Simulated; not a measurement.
CuF:

```
Cu F
1.0
     2.47101    0.00000    0.00000
     0.00000    2.47101    0.00000
     0.00000    0.00000    3.41650
Cu F
1 1
Direct
  0.00000 0.00000 0.00000
  0.50000 0.50000 0.50000
```

The cell was built by a generator and needn't be a form met in nature.

* Program: an electronic-structure code
* Task: relaxation of cell and atoms
* Functional: HSE06
* Potentials or basis: built-in PAW
* Cutoff: 420 eV (not typed: the program's choice for these potentials)
* k mesh: 6 × 6 × 4
* Occupations: fermi-dirac, width 0.05 eV
* Spin: no spin polarisation

At the start: volume 10.43 Å³/atom.

Problem. Where does the relaxation end?

Solution. It ends after 13 steps and the volume is 10.58 Å³/atom (+1.5 %); space group Pm-3m (No. 221, to 0.05 Å).

Step by step:
| step | energy change (eV) | largest force (eV/Å) | volume (Å³) |
| --- | --- | --- | --- |
| 1 | 0.0000 | 0.0000 | 20.86 |
| 2 | -0.1701 | 0.0000 | 20.76 |
| 3 | -0.2782 | 0.0000 | 20.72 |
| 4 | -0.3337 | 0.0000 | 20.80 |
| 5 | -0.3398 | 0.0000 | 20.81 |
| 6 | -0.3401 | 0.0000 | 20.73 |
| 7 | -0.3400 | 0.0000 | 20.76 |
| 8 | -0.3656 | 0.0000 | 20.76 |
| 9 | -0.3712 | 0.0000 | 21.00 |
| 10 | -0.3712 | 0.0000 | 21.15 |
| 11 | -0.3735 | 0.0000 | 21.15 |
| 12 | -0.3734 | 0.0000 | 21.17 |
| 13 | -0.3735 | 0.0000 | 21.17 |

Final structure:
```yaml
crystal:
  lattice:
    - [2.76508, 0.00000, 0.00000]
    - [0.00000, 2.76508, 0.00000]
    - [0.00000, 0.00000, 2.76868]
  atoms:
    - { symbol: Cu, position: [0.00000, 0.00000, 0.00000] }
    - { symbol: F, position: [0.50000, 0.50000, 0.50000] }
```

Caveat: the k mesh is coarse (spacing up to 0.46 Å⁻¹), so the values aren't converged, least of all with exact exchange; the plane-wave basis is chosen anew once the cell has moved, so the energies of steps on either side of that aren't comparable; the pressure holds a Pulay correction of +0.6 GPa for the finite cutoff; the run has no spin polarisation; the PAW data sets come from PBE, with cores solved anew for the run's functional, which leaves a small shift of forces and pressure.

A run of the HSE06 cell relaxation behind this (2 atoms in its input) took 3.7 min of wall time on 2 threads of Intel Xeon Platinum 8259CL (Skylake/Cascade Lake), with a peak memory of 0.83 GiB. Command: `dft run input.yaml --threads 2 --pin off --max-ram 5632MiB --backend cpu --events-out ev --progress --plain --runs-dir out`. The host was shared, so the time is rough. The program was a development build.
